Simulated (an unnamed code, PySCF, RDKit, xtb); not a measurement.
# Isomers of C4H6F2OS, a sample narrowed down, part 3 of 3

A sample of isomers of C4H6F2OS is drawn. Aim: find which of them has the lowest free energy at 298.15 K, then its properties. The sample is small against all isomers, and the most stable one of this formula need not be in it.

xtb, the unnamed code and PySCF; isolated molecules.

## 15. NMR shieldings (GIAO PBE0/pcSseg-1)

An in-house driver calls PySCF's response routines at GIAO PBE0/pcSseg-1; it has no typed input.

What it wrote:

```text
coarse grid: 12952 points
cycle   1  E = -828.2301230047  dE =  1.144e+00  |g| = 9.967e-01  |ddm| = 3.333e+00
cycle   2  E = -827.7329592525  dE =  4.972e-01  |g| = 1.921e+00  |ddm| = 2.371e+00
cycle   3  E = -828.4011465259  dE = -6.682e-01  |g| = 2.495e-01  |ddm| = 1.860e+00
cycle   4  E = -828.4124716001  dE = -1.133e-02  |g| = 8.736e-02  |ddm| = 2.350e-01
cycle   5  E = -828.4136558817  dE = -1.184e-03  |g| = 2.068e-02  |ddm| = 6.558e-02
cycle   6  E = -828.4137404444  dE = -8.456e-05  |g| = 5.528e-03  |ddm| = 2.017e-02
cycle   7  E = -828.4137462002  dE = -5.756e-06  |g| = 1.547e-03  |ddm| = 5.682e-03
final grid: 123232 points
cycle   8  E = -828.4874838458  dE = -2.621e-05  |g| = 1.398e-02  |ddm| = 2.818e-02
cycle   9  E = -828.4873852161  dE =  9.863e-05  |g| = 2.673e-02  |ddm| = 3.022e-02
cycle  10  E = -828.4875212223  dE = -1.360e-04  |g| = 2.628e-03  |ddm| = 2.064e-02
cycle  11  E = -828.4875225932  dE = -1.371e-06  |g| = 3.676e-04  |ddm| = 2.461e-03
cycle  12  E = -828.4875226132  dE = -2.006e-08  |g| = 1.651e-04  |ddm| = 4.389e-04
cycle  13  E = -828.4875226180  dE = -4.746e-09  |g| = 2.961e-05  |ddm| = 1.379e-04
cycle  14  E = -828.4875226182  dE = -2.035e-10  |g| = 4.733e-06  |ddm| = 3.539e-05
converged SCF energy = -828.4875226182

GIAO shielding tensors (ppm)
atom      isotropic    diamagn.    paramagn.     s11        s22        s33       span
  0 C      150.092     251.360    -101.268    128.632    132.441    189.204     60.571
  1 C      -23.959     251.422    -275.380   -117.795    -56.507    102.426    220.222
  2 C      132.086     253.616    -121.531    113.756    136.478    146.022     32.266
  3 C       63.300     238.343    -175.042     49.934     64.582     75.386     25.452
  4 F      303.167     474.823    -171.656    222.726    330.274    356.501    133.775
  5 F      305.700     472.290    -166.590    211.756    333.447    371.896    160.140
  6 O     -321.277     398.178    -719.455   -891.656   -438.134    365.958   1257.613
  7 S      602.811    1055.841    -453.031    471.195    511.103    826.134    354.940
  8 H       28.905      28.857       0.048     25.804     28.081     32.831      7.026
  9 H       28.544      29.715      -1.170     24.928     29.779     30.926      5.998
 10 H       29.063      27.349       1.713     25.355     26.921     34.912      9.556
 11 H       28.046      33.138      -5.093     24.852     26.866     32.419      7.567
 12 H       28.105      30.453      -2.348     20.624     26.395     37.296     16.672
 13 H       26.063      29.081      -3.018     24.225     25.801     28.162      3.937
```

Isotropic shieldings, averaged over atoms that the bond graph makes equivalent (absolute, not shifts):

| atoms | shielding (ppm) |
| --- | --- |
| C1 | 150.1 |
| C2 | -24.0 |
| C3 | 132.1 |
| C4 | 63.3 |
| F5, F6 | 304.4 |
| O7 | -321.3 |
| S8 | 602.8 |
| H9, H10, H11 | 28.84 |
| H12 | 28.05 |
| H13 | 28.11 |
| H14 | 26.06 |

## 16. The cation at the same geometry (PBE0/def2-SVPD)

Contents of input.yaml:

```yaml
crystal:
  periodic: [false, false, false]
  atoms:
    - symbol: C
      position_ang: [-1.184219, -2.087119, 0.418031]
    - symbol: C
      position_ang: [-0.087104, -1.624256, -0.488717]
    - symbol: C
      position_ang: [0.169026, -0.111591, -0.530149]
    - symbol: C
      position_ang: [1.344679, 0.222577, 0.378936]
    - symbol: F
      position_ang: [1.104274, -0.279895, 1.619174]
    - symbol: F
      position_ang: [1.480243, 1.551558, 0.500493]
    - symbol: O
      position_ang: [0.601240, -2.371603, -1.138064]
    - symbol: S
      position_ang: [0.460627, 0.461409, -2.225654]
    - symbol: H
      position_ang: [-2.144852, -1.671718, 0.072881]
    - symbol: H
      position_ang: [-1.006703, -1.696823, 1.431846]
    - symbol: H
      position_ang: [-1.230912, -3.182660, 0.429466]
    - symbol: H
      position_ang: [-0.700540, 0.440313, -0.141803]
    - symbol: H
      position_ang: [1.124810, -0.666793, -2.570796]
    - symbol: H
      position_ang: [2.288703, -0.209150, 0.004251]
basis:
  gaussian: {orbitals: def2-SVPD}
total_charge: 1
magnetization: {spin_polarized: true, initial_magnetization: 1}
hamiltonian: {xc: {name: PBE0}}
```

Run with:

```
$ dft run input.yaml --threads 4 --pin off --max-ram 7830MiB --events-out events.jsonl --progress --plain --runs-dir runs
```

What it wrote, shortened:

```text
Warning: RAYON_NUM_THREADS=4 ignored (pool sized by the plan → 4); use --threads N
[... 2 set-up lines as earlier in the session ...]
[...]
1890 factors; their error is unknown
[...]
mean field -22525.15311684 eV, -827.7841089466 hartree, gradient 6.1e-5 eV, S^2 0.755785; 2 other end points of the search recorded, 0 dependent functions left out
reference -22525.15316800 eV, -827.7841108269 hartree; 36, 35 occupied and 188, 189 virtual orbitals, 1890 factors
Total energy: -22525.15316800 eV, -827.7841108269 hartree
```

Run time: 11 s. Hardware: 4 threads of Arm Neoverse V2, shared host; peak memory 1 GiB.

Difference from the parent: 9.48 eV.

## 17. The anion at the same geometry (PBE0/def2-SVPD)

Contents of input.yaml:

```yaml
crystal:
  periodic: [false, false, false]
  atoms:
    - {symbol: C, position_ang: [-1.184219, -2.087119, 0.418031]}
    - {symbol: C, position_ang: [-0.087104, -1.624256, -0.488717]}
    - {symbol: C, position_ang: [0.169026, -0.111591, -0.530149]}
    - {symbol: C, position_ang: [1.344679, 0.222577, 0.378936]}
    - {symbol: F, position_ang: [1.104274, -0.279895, 1.619174]}
    - {symbol: F, position_ang: [1.480243, 1.551558, 0.500493]}
    - {symbol: O, position_ang: [0.601240, -2.371603, -1.138064]}
    - {symbol: S, position_ang: [0.460627, 0.461409, -2.225654]}
    - {symbol: H, position_ang: [-2.144852, -1.671718, 0.072881]}
    - {symbol: H, position_ang: [-1.006703, -1.696823, 1.431846]}
    - {symbol: H, position_ang: [-1.230912, -3.182660, 0.429466]}
    - {symbol: H, position_ang: [-0.700540, 0.440313, -0.141803]}
    - {symbol: H, position_ang: [1.124810, -0.666793, -2.570796]}
    - {symbol: H, position_ang: [2.288703, -0.209150, 0.004251]}
basis:
  gaussian:
    orbitals: def2-SVPD
total_charge: -1
magnetization:
  spin_polarized: true
  initial_magnetization: 1
hamiltonian:
  xc: pbe0
scf:
  lower_state_search: off
```

Run with:

```
$ dft run input.yaml --threads 4 --pin off --max-ram 7830MiB --events-out events.jsonl --progress --plain --runs-dir runs
```

What it wrote, shortened:

```text
Warning: RAYON_NUM_THREADS=4 ignored (pool sized by the plan → 4); use --threads N
[... 2 set-up lines as earlier in the session ...]
[...]
1890 factors; their error is unknown
[...]
mean field -22534.25800437 eV, -828.1187073920 hartree, gradient 3.8e-6 eV, S^2 0.753786; 0 other end points of the search recorded, 0 dependent functions left out
reference -22534.25804850 eV, -828.1187090135 hartree; 37, 36 occupied and 187, 188 virtual orbitals, 1890 factors
Total energy: -22534.25804850 eV, -828.1187090135 hartree
Checks for a lower state left out: stability, starts, cluster_reference, orbital_swaps, neighbouring_geometries, increment
```

Run time: 6.6 s. Hardware: 4 threads of Arm Neoverse V2, shared host; peak memory 0.9 GiB.

Parent less the species with the added electron: -0.38 eV. The extra electron isn't bound at this geometry, so the number measures the basis, not the molecule.

## 18. The triplet at the same geometry (PBE0/def2-SVPD)

Changes to input.yaml since step 17:

```diff
@@ -18,11 +18,4 @@
 basis:
-  gaussian:
-    orbitals: def2-SVPD
-total_charge: -1
-magnetization:
-  spin_polarized: true
-  initial_magnetization: 1
-hamiltonian:
-  xc: pbe0
-scf:
-  lower_state_search: off
+  gaussian: {orbitals: def2-SVPD}
+magnetization: {spin_polarized: true, initial_magnetization: 2}
+hamiltonian: {xc: pbe0}
```

Run with:

```
$ dft run input.yaml --threads 4 --pin off --max-ram 7830MiB --events-out events.jsonl --progress --plain --runs-dir runs
```

What it wrote, shortened:

```text
Warning: RAYON_NUM_THREADS=4 ignored (pool sized by the plan → 4); use --threads N
[... 2 set-up lines as earlier in the session ...]
[...]
1890 factors; their error is unknown
[...]
mean field -22530.87476124 eV, -827.9943755003 hartree, gradient 5.8e-5 eV, S^2 2.008620; 2 other end points of the search recorded, 0 dependent functions left out
reference -22530.87480749 eV, -827.9943771999 hartree; 37, 35 occupied and 187, 189 virtual orbitals, 1890 factors
Total energy: -22530.87480749 eV, -827.9943771999 hartree
```

Wall time 12 s (4 threads of Arm Neoverse V2, shared host); peak memory 1 GiB.

It lies 3.76 eV above the singlet.

## 19. Summary of results

The summary covers parts 1 to 3.

| quantity | value |
| --- | --- |
| lowest structure found | CC(=O)[C@H](S)C(F)F, singlet |
| next finalist | CC(=S)OCC(F)F, singlet, 7.5 kcal/mol higher in G |
| share at equilibrium, among the finalists | 100.0 % |
| funnel | 49 starts, 47 minima at GFN2-xTB, 18 screening runs, 5 relaxed, 3 ranked |
| dipole moment (PBE0/def2-SVPD) | 1.92 D |
| HOMO energy (PBE0/def2-SVPD) | -7.38 eV |
| LUMO energy (PBE0/def2-SVPD) | -1.48 eV |
| HOMO–LUMO gap (PBE0/def2-SVPD) | 5.90 eV |
| lowest excitation (TD-PBE0/def2-SVPD) | 4.29 eV (f = 0.002) |
| strongest of the states computed, same level | 7.53 eV (f = 0.038) |
| lowest triplet excitation, same level, Tamm-Dancoff | 3.77 eV |
| vertical ionisation energy | 9.48 eV |
| vertical electron affinity | -0.38 eV (unbound: the value depends on the basis) |
| vertical triplet less singlet | +3.76 eV |

In words: `CC(=O)[C@H](S)C(F)F` comes out lowest. The margin of 7.5 kcal/mol over the next finalist is beyond the usual error of the last level; it says nothing of structures that weren't ranked. r2SCAN-D4/def2-SVP, PBE0-D3(BJ)/def2-SVP, HF/def2-SVP and MP2/def2-SVP already put its bonding pattern lowest among the structures in one piece; GFN2-xTB favours the singlet CC(=S)OCC(F)F; HF/STO-3G favours the singlet FC(F)C1(S)COC1 (c056a, not a finalist). 24 minima inside the window were never screened. Lowest found is not proven lowest: the search is finite, and each finalist counts with one conformer. Only 14 drawn patterns were tried, so whole families of isomers are missing, and the result ranks this sample alone. The lowest isomer need not be the one that is made and kept in a bottle, which depends on barriers.
